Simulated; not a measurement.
# Ge (ordered beta-tin type): the structure under pressure, part 3 of 3

The task, for Ge (ordered beta-tin type): follow the structure under pressure.

DFT r2SCAN, scalar-relativistic, plane waves, PAW. Earlier steps stand in the parts before.

## Step 4: Cell and atoms relaxed at 16 GPa

It takes the final geometry of step 3.

Input file input.yaml:

```yaml
crystal:
  lattice:
    - [-2.4716317917, 2.4716317917, 1.3575741437]
    - [2.4716317917, -2.4716317917, 1.3575741437]
    - [2.4716317917, 2.4716317917, -1.3575741437]
  atoms:
    - { symbol: Ge, position: [0.0, 0.0, 0.0] }
    - { symbol: Ge, position: [0.75, 0.25, 0.5] }
scf:
  occupations: { method: gaussian, width: 0.05 }
output:
  forces: true
  stress: true
  eigenvalues: true
hamiltonian:
  xc: r2scan
basis:
  ecutwfc: 450
kpoints:
  mp_grid: { grid: [20, 20, 20] }
relax:
  f_tol: 0.003
  max_steps: 60
  cell: { stress_tol: 0.02, p_target: 16 }
```

Command:

```
dft run input.yaml --threads 1 --pin off --max-ram 2867MiB --backend cpu --events-out ev --progress --plain --runs-dir out
```

Log:

```text
Warning: basis.ecutwfc = 450 eV is below the records' recommended 500 eV, and the density's cutoff is lower with it unless basis.ecutrho_ratio is high enough to keep the records' density cutoff: compare with a run at a higher cutoff
Engine: dft, x86_64-unknown-linux-gnu
Pseudopotentials: kind: paw
Pseudopotential: Ge, paw, valence charge 14, recommended cutoff 500 eV (meta_gga), Ge.paw
Functional definition: r2SCAN
  parameter k0 = 0.174
  parameter k1 = 0.065
  parameter a1 = 4.9479
  exchange = r2scan_x(k0 = k0, k1 = k1, a1 = a1)
  correlation = r2scan_c
Crystal: 2 atoms, lattice volume = 33.173 Å³
Basis set: ecut = 450 eV, 741 PW (Γ), exchange–correlation on 108×108×108 points (64 copies of the dense FFT grid, shifted against one another)
Bands: 18, of which v1, the nominal top of the filled ones, is band 14 counted from 1 (13 counted from 0)
Symmetry: 16 space group operations
Space group: I41/amd (ITA 141), of the structure as read, at distance tolerance 3.2e-5 Å
k-points: 641 of 8000
Non-local potential: Ge, projectors of the file, l = 0: 2, l = 1: 2, l = 2: 3, l = 3: 1
PAW form: soft (Blöchl's): semilocal exchange-correlation on the pseudo side does not see the compensation charge
PAW frozen core: Ge, regenerated for the run's functional (the file was generated under x = pbe(κ = 0.804, μ = 0.2195149727645171), c = pbe(β = 0.06672455060314922))
PAW one-centre angular grid: Ge, 590 points (default); XC on 160 Gauss nodes
Initial density: superposition of atomic densities (neutral atoms: chi_scale 0, normalization atom), corrected by the library's trained network
Initial wavefunctions: pseudopotential atomic-orbital guess
Functional: x = r2scan, c = r2scan; τ floored in thin density (d = 2e-4 eV/Å³)
SCF iter   1: F=—  HF=-8604.900317 eV  |F-HF|=—  |Δ(HF+E_count)|=         —  Δρ=7.56e-3  dr2=6.30e-3  dr2_τ=3.59e-3  ethr=1.77e-3  ⟨swp⟩=5.5  Hψ=48485  notcnv=0
preconditioner: auto → Kerker (q_TF=auto, 2.652 Å⁻¹)  [metal: Δε(μ)=0.003 eV  Ē_g=25.137 eV  σ=0.050 eV  W_gap=0.04  n_scr=16 (ndim 8)  ℏωp=34.1 eV  f_vac=0.000  D(μ)=0.59/eV (n_scr^D=4)]
SCF iter   2: F=—  HF=-8604.943268 eV  |F-HF|=—  |Δ(HF+E_count)|=   4.30e-2  Δρ=2.76e-3  dr2=1.33e-3  dr2_τ=2.96e-5  ethr=2.25e-5  ⟨swp⟩=2.0  Hψ=28072  notcnv=0  defer=132
SCF iter   3: F=—  HF=-8604.944010 eV  |F-HF|=—  |Δ(HF+E_count)|=   7.43e-4  Δρ=1.97e-3  dr2=7.72e-4  dr2_τ=8.22e-6  ethr=4.74e-6  ⟨swp⟩=2.0  Hψ=14036  notcnv=0  defer=132
SCF iter   4: F=—  HF=-8604.944562 eV  |F-HF|=—  |Δ(HF+E_count)|=   5.51e-4  Δρ=3.68e-4  dr2=2.30e-5  dr2_τ=2.96e-7  ethr=2.76e-6  ⟨swp⟩=2.0  Hψ=13979  notcnv=0  defer=132
SCF iter   5: F=—  HF=-8604.944569 eV  |F-HF|=—  |Δ(HF+E_count)|=   7.17e-6  Δρ=1.06e-4  dr2=3.95e-6  dr2_τ=3.60e-8  ethr=8.20e-8  ⟨swp⟩=2.7  Hψ=20176  notcnv=0  defer=132
SCF iter   6: F=-8604.944572 eV  HF=-8604.944572 eV  |F-HF|=1.60e-8  |Δ(HF+E_count)|=   2.76e-6  Δρ=1.13e-5  dr2=2.08e-8  dr2_τ=2.82e-10  ethr=3.57e-10  ⟨swp⟩=3.9  Hψ=48235  notcnv=0
SCF 1 converged in 6 iterations: F = -8604.944572 eV  dr2 = 2.08e-8
relax step   1: F+E_penalty+E_count = -8604.94457160 eV  Δ(F+E_penalty+E_count) = +0.000e0 eV  max|allowed force component| = 6.939e-18 eV/Å  Δτ_max = 0.0000 Å  P = +12.001 GPa  Ω = 33.173 Å³  (6 SCF iters, dr2 threshold 1.00e-7 eV, accepted)
Crystal: 2 atoms, lattice volume = 31.789 Å³
Basis set: ecut = 450 eV, 697 PW (Γ), exchange–correlation on 108×108×108 points (64 copies of the dense FFT grid, shifted against one another)
Initial density: handed on by an earlier stage of this run
Initial wavefunctions: those handed on with the density
iter 1 solved again at ethr=5.87e-7 eV; its pass at ethr=3.10e-3 eV (dr2=1.64e-4 eV) is discarded
SCF iter   1: F=—  HF=-8604.800989 eV  |F-HF|=—  |Δ(HF+E_count)|=         —  Δρ=1.10e-3  dr2=1.68e-4  dr2_τ=3.91e-3  ethr=5.87e-7  ⟨swp⟩=2.5  Hψ=72592  notcnv=0
preconditioner: auto → none  [metal: Δε(μ)=0.015 eV  Ē_g=25.227 eV  σ=0.050 eV  W_gap=0.17  n_scr=8 (ndim 8)  ℏωp=34.8 eV  f_vac=0.000  D(μ)=0.64/eV (n_scr^D=4)]
SCF iter   2: F=—  HF=-8604.816445 eV  |F-HF|=—  |Δ(HF+E_count)|=   1.55e-2  Δρ=1.04e-3  dr2=1.94e-4  dr2_τ=1.78e-6  ethr=5.87e-7  ⟨swp⟩=2.8  Hψ=23938  notcnv=0
SCF iter   3: F=—  HF=-8604.816687 eV  |F-HF|=—  |Δ(HF+E_count)|=   2.42e-4  Δρ=4.38e-4  dr2=3.35e-5  dr2_τ=3.49e-7  ethr=5.87e-7  ⟨swp⟩=2.0  Hψ=14286  notcnv=0
SCF iter   4: F=—  HF=-8604.816728 eV  |F-HF|=—  |Δ(HF+E_count)|=   4.11e-5  Δρ=9.78e-5  dr2=1.82e-6  dr2_τ=1.40e-8  ethr=1.19e-7  ⟨swp⟩=3.0  Hψ=20629  notcnv=0
SCF iter   5: F=-8604.816727 eV  HF=-8604.816727 eV  |F-HF|=3.69e-8  |Δ(HF+E_count)|=   4.74e-7  Δρ=1.04e-5  dr2=1.89e-8  dr2_τ=2.95e-10  ethr=7.14e-10  ⟨swp⟩=2.2  Hψ=43762  notcnv=0
SCF 2 converged in 5 iterations: F = -8604.816727 eV  dr2 = 1.89e-8
relax step   2: F+E_penalty+E_count = -8604.81672729 eV  Δ(F+E_penalty+E_count) = +1.278e-1 eV  max|allowed force component| = 1.388e-17 eV/Å  Δτ_max = 0.0000 Å  P = +17.940 GPa  Ω = 31.789 Å³  energy of the carried Pulay correction = +7.383e-4 eV  (5 SCF iters, dr2 threshold 2.00e-7 eV, accepted)
Crystal: 2 atoms, lattice volume = 32.233 Å³
Basis set: ecut = 450 eV, 721 PW (Γ), exchange–correlation on 108×108×108 points (64 copies of the dense FFT grid, shifted against one another)
iter 1 solved again at ethr=7.62e-8 eV; its pass at ethr=3.10e-3 eV (dr2=2.13e-5 eV) is discarded
SCF iter   1: F=—  HF=-8604.861475 eV  |F-HF|=—  |Δ(HF+E_count)|=         —  Δρ=3.72e-4  dr2=2.27e-5  dr2_τ=4.37e-4  ethr=7.62e-8  ⟨swp⟩=2.6  Hψ=69768  notcnv=0
preconditioner: auto → none  [metal: Δε(μ)=0.004 eV  Ē_g=25.147 eV  σ=0.050 eV  W_gap=0.04  n_scr=8 (ndim 8)  ℏωp=34.6 eV  f_vac=0.000  D(μ)=0.68/eV (n_scr^D=4)]
SCF iter   2: F=—  HF=-8604.863412 eV  |F-HF|=—  |Δ(HF+E_count)|=   1.94e-3  Δρ=3.31e-4  dr2=2.06e-5  dr2_τ=1.80e-7  ethr=7.62e-8  ⟨swp⟩=2.3  Hψ=20751  notcnv=0
SCF iter   3: F=—  HF=-8604.863437 eV  |F-HF|=—  |Δ(HF+E_count)|=   2.53e-5  Δρ=1.28e-4  dr2=2.90e-6  dr2_τ=3.27e-8  ethr=7.36e-8  ⟨swp⟩=2.1  Hψ=14338  notcnv=0
SCF iter   4: F=—  HF=-8604.863441 eV  |F-HF|=—  |Δ(HF+E_count)|=   3.59e-6  Δρ=2.94e-5  dr2=1.69e-7  dr2_τ=1.69e-9  ethr=7.14e-10  ⟨swp⟩=3.0  Hψ=45976  notcnv=0
SCF iter   5: F=-8604.863440 eV  HF=-8604.863440 eV  |F-HF|=4.70e-9  |Δ(HF+E_count)|=   2.00e-7  Δρ=3.37e-6  dr2=1.94e-9  dr2_τ=2.52e-11  ethr=6.03e-10  ⟨swp⟩=5.0  Hψ=50996  notcnv=0
SCF 3 converged in 5 iterations: F = -8604.863440 eV  dr2 = 1.94e-9
relax step   3: F+E_penalty+E_count = -8604.86344038 eV  Δ(F+E_penalty+E_count) = -4.671e-2 eV  max|allowed force component| = 1.388e-17 eV/Å  Δτ_max = 0.0000 Å  P = +15.888 GPa  Ω = 32.233 Å³  energy of the carried Pulay correction = +4.960e-4 eV  (5 SCF iters, dr2 threshold 2.00e-7 eV, accepted)
Crystal: 2 atoms, lattice volume = 32.214 Å³
iter 1 solved again at ethr=2.85e-9 eV; its pass at ethr=3.10e-3 eV (dr2=7.98e-7 eV) is discarded
SCF iter   1: F=—  HF=-8604.861562 eV  |F-HF|=—  |Δ(HF+E_count)|=         —  Δρ=5.00e-5  dr2=7.48e-7  dr2_τ=1.48e-6  ethr=2.85e-9  ⟨swp⟩=2.0  Hψ=61873  notcnv=0
preconditioner: auto → none  [metal: Δε(μ)=0.000 eV  Ē_g=25.149 eV  σ=0.050 eV  W_gap=0.00  n_scr=8 (ndim 8)  ℏωp=34.6 eV  f_vac=0.000  D(μ)=0.68/eV (n_scr^D=4)]
SCF iter   2: F=—  HF=-8604.861567 eV  |F-HF|=—  |Δ(HF+E_count)|=   4.57e-6  Δρ=2.53e-5  dr2=1.35e-7  dr2_τ=8.47e-10  ethr=2.67e-9  ⟨swp⟩=2.0  Hψ=14128  notcnv=0
SCF iter   3: F=-8604.861567 eV  HF=-8604.861567 eV  |F-HF|=4.75e-10  |Δ(HF+E_count)|=   6.49e-8  Δρ=4.54e-6  dr2=2.80e-9  dr2_τ=1.92e-10  ethr=3.42e-10  ⟨swp⟩=4.0  Hψ=34784  notcnv=0
SCF 4 converged in 3 iterations: F = -8604.861567 eV  dr2 = 2.80e-9
relax step   4: F+E_penalty+E_count = -8604.86156659 eV  Δ(F+E_penalty+E_count) = +1.874e-3 eV  max|allowed force component| = 8.674e-18 eV/Å  Δτ_max = 0.0000 Å  P = +15.973 GPa  Ω = 32.214 Å³  energy of the carried Pulay correction = +5.065e-4 eV  (3 SCF iters, dr2 threshold 9.58e-8 eV, accepted)
Crystal: 2 atoms, lattice volume = 32.207 Å³
iter 1 solved again at ethr=2.75e-8 eV; its pass at ethr=3.10e-3 eV (dr2=7.69e-6 eV) is discarded
SCF iter   1: F=—  HF=-8604.860879 eV  |F-HF|=—  |Δ(HF+E_count)|=         —  Δρ=1.46e-4  dr2=7.31e-6  dr2_τ=8.02e-6  ethr=2.75e-8  ⟨swp⟩=2.0  Hψ=61878  notcnv=0
preconditioner: auto → Kerker (q_TF=auto, 2.665 Å⁻¹)  [metal: Δε(μ)=0.001 eV  Ē_g=25.149 eV  σ=0.050 eV  W_gap=0.01  n_scr=16 (ndim 8)  ℏωp=34.6 eV  f_vac=0.000  D(μ)=0.68/eV (n_scr^D=4)]
SCF iter   2: F=—  HF=-8604.860894 eV  |F-HF|=—  |Δ(HF+E_count)|=   1.56e-5  Δρ=9.18e-5  dr2=2.69e-6  dr2_τ=7.44e-9  ethr=2.61e-8  ⟨swp⟩=2.0  Hψ=14112  notcnv=0
SCF iter   3: F=—  HF=-8604.860894 eV  |F-HF|=—  |Δ(HF+E_count)|=   3.69e-7  Δρ=1.84e-5  dr2=1.36e-7  dr2_τ=3.16e-9  ethr=9.59e-9  ⟨swp⟩=2.0  Hψ=13621  notcnv=0
SCF iter   4: F=-8604.860894 eV  HF=-8604.860894 eV  |F-HF|=1.47e-8  |Δ(HF+E_count)|=   2.50e-9  Δρ=8.15e-6  dr2=2.08e-8  dr2_τ=2.05e-10  ethr=1.00e-10  ⟨swp⟩=4.1  Hψ=35314  notcnv=0
SCF 5 converged in 4 iterations: F = -8604.860894 eV  dr2 = 2.08e-8
relax step   5: F+E_penalty+E_count = -8604.86089397 eV  Δ(F+E_penalty+E_count) = +6.726e-4 eV  max|allowed force component| = 6.939e-18 eV/Å  Δτ_max = 0.0000 Å  P = +16.005 GPa  Ω = 32.207 Å³  energy of the carried Pulay correction = +5.106e-4 eV  (4 SCF iters, dr2 threshold 2.81e-8 eV, accepted)
Initial wavefunctions: pseudopotential atomic-orbital guess (no wavefunctions were taken with the density)
iter 1 solved again at ethr=6.08e-8 eV; its pass at ethr=3.10e-3 eV (dr2=1.70e-5 eV) is discarded
SCF iter   1: F=—  HF=-8604.860375 eV  |F-HF|=—  |Δ(HF+E_count)|=         —  Δρ=3.01e-5  dr2=7.42e-8  dr2_τ=2.51e-7  ethr=6.08e-8  ⟨swp⟩=3.0  Hψ=76607  notcnv=0
preconditioner: auto → Kerker (q_TF=auto, 2.665 Å⁻¹)  [metal: Δε(μ)=0.001 eV  Ē_g=25.150 eV  σ=0.050 eV  W_gap=0.01  n_scr=16 (ndim 8)  ℏωp=34.6 eV  f_vac=0.000  D(μ)=0.68/eV (n_scr^D=4)]
SCF iter   2: F=—  HF=-8604.860375 eV  |F-HF|=—  |Δ(HF+E_count)|=   6.49e-8  Δρ=3.04e-5  dr2=1.24e-7  dr2_τ=3.28e-9  ethr=2.65e-10  ⟨swp⟩=2.0  Hψ=20524  notcnv=0
SCF iter   3: F=—  HF=-8604.860375 eV  |F-HF|=—  |Δ(HF+E_count)|=   5.37e-8  Δρ=1.27e-5  dr2=2.62e-8  dr2_τ=7.75e-10  ethr=2.65e-10  ⟨swp⟩=2.0  Hψ=14106  notcnv=0
SCF iter   4: F=—  HF=-8604.860375 eV  |F-HF|=—  |Δ(HF+E_count)|=   5.40e-9  Δρ=1.96e-6  dr2=1.08e-9  dr2_τ=6.65e-12  ethr=9.34e-11  ⟨swp⟩=2.0  Hψ=14110  notcnv=0
SCF iter   5: F=—  HF=-8604.860375 eV  |F-HF|=—  |Δ(HF+E_count)|=   1.09e-9  Δρ=4.88e-7  dr2=6.74e-11  dr2_τ=4.52e-13  ethr=3.86e-12  ⟨swp⟩=2.0  Hψ=20519  notcnv=0
SCF iter   6: F=-8604.860375 eV  HF=-8604.860375 eV  |F-HF|=1.82e-12  |Δ(HF+E_count)|=  4.37e-11  Δρ=9.40e-8  dr2=2.22e-12  dr2_τ=2.69e-14  ethr=1.00e-12  ⟨swp⟩=4.0  Hψ=46280  notcnv=0
SCF 6 converged in 6 iterations: F = -8604.860375 eV  dr2 = 2.22e-12
relax step   6: F+E_penalty+E_count = -8604.86037544 eV  Δ(F+E_penalty+E_count) = +5.185e-4 eV  max|allowed force component| = 6.939e-18 eV/Å  Δτ_max = 0.0000 Å  P = +16.007 GPa  Ω = 32.207 Å³  stress off target by 6.97e-3 GPa  SCF on the basis re-selected at this cell (its energy is not comparable with the rows above)  (6 SCF iters)
basis re-selected at this cell: Δ(F+E_penalty+E_count) = +5.185e-4 eV, ΔP = +0.002 GPa vs the last step (what re-selecting the basis moved, of the pressure what is left beyond the Pulay correction that the steps carried, after the strain that the cell walked since its last selection, with what the two solves' SCF thresholds leave and, on support functions, any second-order correction that the steps lacked; it is no measure of the basis error at this ecutwfc). This SCF's stress stands 6.97e-3 GPa from its target on what of the cell is left free (relax.cell.stress_tol is 2.00e-2 GPa) and its largest allowed force component is 6.94e-18 eV/Å (relax.f_tol is 3.00e-3 eV/Å): within both
SCF converged after 6 iterations
Free energy (F): -8604.860375 eV
Harris-Foulkes:  -8604.860375 eV  (|F-HF|=1.82e-12)
Internal energy: -8604.859529 eV  (E = F + TS)
E sigma→0 (E₀):  -8604.859952 eV
Entropy (-TS):   -0.000847 eV (-0.423 meV/atom)
Fermi energy:    13.441847 eV
--- Per-component energies (eV) ---
  E_band       = -181.769475
  E_kinetic    = 226.144342
  E_local      = -4063.952646  (includes V_loc(G=0)·N_el)
  E_nonlocal   = 837.806300
  E_hartree    = 1797.518400
  E_xc         = -140.673849
  E_vxc        = -139.462187  (∫ρ·V_xc dr)
  E_paw        = -4065.084720  (= ΣΔE_a)
  E_vpaw       = -645.197109  (= ΣTr[D̂ρ^β])
  E_aug_tail   = 0.000041  (compensation charges beyond the density's cutoff)
  E_vtau       = 7.854953  (kinetic-family band-sum trace: ∫τ·v_τ [+ j·A + Jᵃ·Aᵃ] dr)
  E_ewald      = -3194.445865
  E_core_change = -2.171532  (= ΣΔE_core)
  E_smearing   = -0.000847  (= −TS)
  E_closure    = 0.000000  (closes the sum)
  Σ components = -8604.860375   (vs F -8604.860375, Δ=0.00e0)
--- Forces (eV/Å), atoms counted from 1 ---
  atom   1  Ge    -0.00000000     0.00000000     0.00000000
  atom   2  Ge     0.00000000     0.00000000     0.00000000
  max |Σ_I F_I| component: 4.16e-17 eV/Å
--- Stress (GPa, compression-positive) ---
       16.006974       0.000000       0.000000
        0.000000      16.006974       0.000000
       -0.000000      -0.000000      16.005648
  P = ⅓ Tr σ = 16.0065 GPa (160.065 kbar)
--- Band table (eV; the first three rows and the last of 641) ---
  k-point 0: bands = ["-12.2337", "-12.1430", "-12.1221", "-12.1016", "-11.9396", "-11.9396", "-11.9300", "-11.9300", "-11.8276", "-11.7331", "-1.8796", "10.0022", "10.4754", "10.4754", "16.8569", "22.5692", "22.5692", "22.9218"]
  k-point 1: bands = ["-12.2317", "-12.1435", "-12.1200", "-12.1029", "-11.9406", "-11.9384", "-11.9293", "-11.9292", "-11.8289", "-11.7354", "-1.8468", "9.2567", "10.5118", "11.1395", "17.0285", "21.9307", "22.3894", "23.1833"]
  k-point 2: bands = ["-12.2256", "-12.1452", "-12.1140", "-12.1067", "-11.9436", "-11.9349", "-11.9274", "-11.9267", "-11.8329", "-11.7419", "-1.7486", "8.2798", "10.6210", "11.8783", "17.5366", "21.0096", "21.9081", "23.0655"]
  k-point 640: bands = ["-12.1562", "-12.1562", "-11.9845", "-11.9845", "-11.9443", "-11.9443", "-11.9351", "-11.9351", "-11.9241", "-11.9241", "3.7138", "3.7138", "6.2209", "6.2209", "20.2412", "20.2412", "27.1203", "27.1203"]
--- Relaxed structure (5 steps of the walk, 5 accepted, 1 SCFs on fresh bases) ---
  F+E_penalty+E_count = -8604.86037544 eV   max|allowed force component| = 6.939e-18 eV/Å   (the final SCF, on the basis selected at the relaxed cell)
  cell:  # Å, volume = 32.2067 Å³
    - [-2.4464982777245288, 2.4464982777245288, 1.3452315311114373]
    - [2.4464982777245288, -2.4464982777245288, 1.3452315311114373]
    - [2.4464982777245288, 2.4464982777245288, -1.3452315311114373]
  atoms:
    - { symbol: Ge, position: [2.4350435596519566e-36, -1.521902224782473e-36, 9.131413348694838e-37] }
    - { symbol: Ge, position: [0.75, 0.25, 0.5] }
```

Run time: 2.7 min. Hardware: 1 thread of Intel Xeon at 2.30GHz, shared host; peak memory 0.74 GiB.

The steps of the relaxation:

| step | energy from step 1 (eV/cell) | largest force component (eV/Å) | pressure (GPa) | volume (Å³) |
| --- | --- | --- | --- | --- |
| 1 | 0.0000 | 0.0000 | 12.00 | 33.17 |
| 2 | 0.1278 | 0.0000 | 17.94 | 31.79 |
| 3 | 0.0811 | 0.0000 | 15.89 | 32.23 |
| 4 | 0.0830 | 0.0000 | 15.97 | 32.21 |
| 5 | 0.0837 | 0.0000 | 16.00 | 32.21 |
| 6 | 0.0842 | 0.0000 | 16.01 | 32.21 |

Step 1 is the start. Step 6 repeats the geometry before it on a plane-wave basis chosen anew for that cell, so its energy need not be comparable with the rows above. The cutoff lies under the recommended one, as the log warns, so the cell and pressures carry a basis error.

Lengths and angles in the start's conventional setting:

«Before» is this run's own start.

|  | before | after | change |
| --- | --- | --- | --- |
| a (Å) | 4.943 | 4.893 | -1.0 % |
| b (Å) | 4.943 | 4.893 | -1.0 % |
| c (Å) | 2.715 | 2.690 | -0.9 % |
| volume (Å³/atom) | 16.59 | 16.10 | -2.9 % |
| shortest distance (Å) | 2.563 | 2.537 | -1.0 % |
| space group (0.01 Å) | I4_1/amd | I4_1/amd | same |

The run keeps the 16 symmetry operations of the start, so it could not have lowered the symmetry.

## Step 5: The runs side by side

This closing draws on all 3 parts.

```
step  volume (Å³/atom)  pressure (GPa)  energy above the lowest (meV/atom)  gap on the mesh (eV)     time
   2             17.15             8.0                                 0.0                  0.00  3.3 min
   3             16.59            12.0                                35.0                  0.00  2.6 min
   4             16.10            16.0                                77.1                  0.00  2.7 min
```

What this shows: From 8 to 16 GPa the volume falls by 6.1 %; both ends are metals on the mesh. The space group stays I4_1/amd, which the runs' symmetry holds. In some runs cutoff or mesh lie under the advised values, so their numbers carry a basis error.
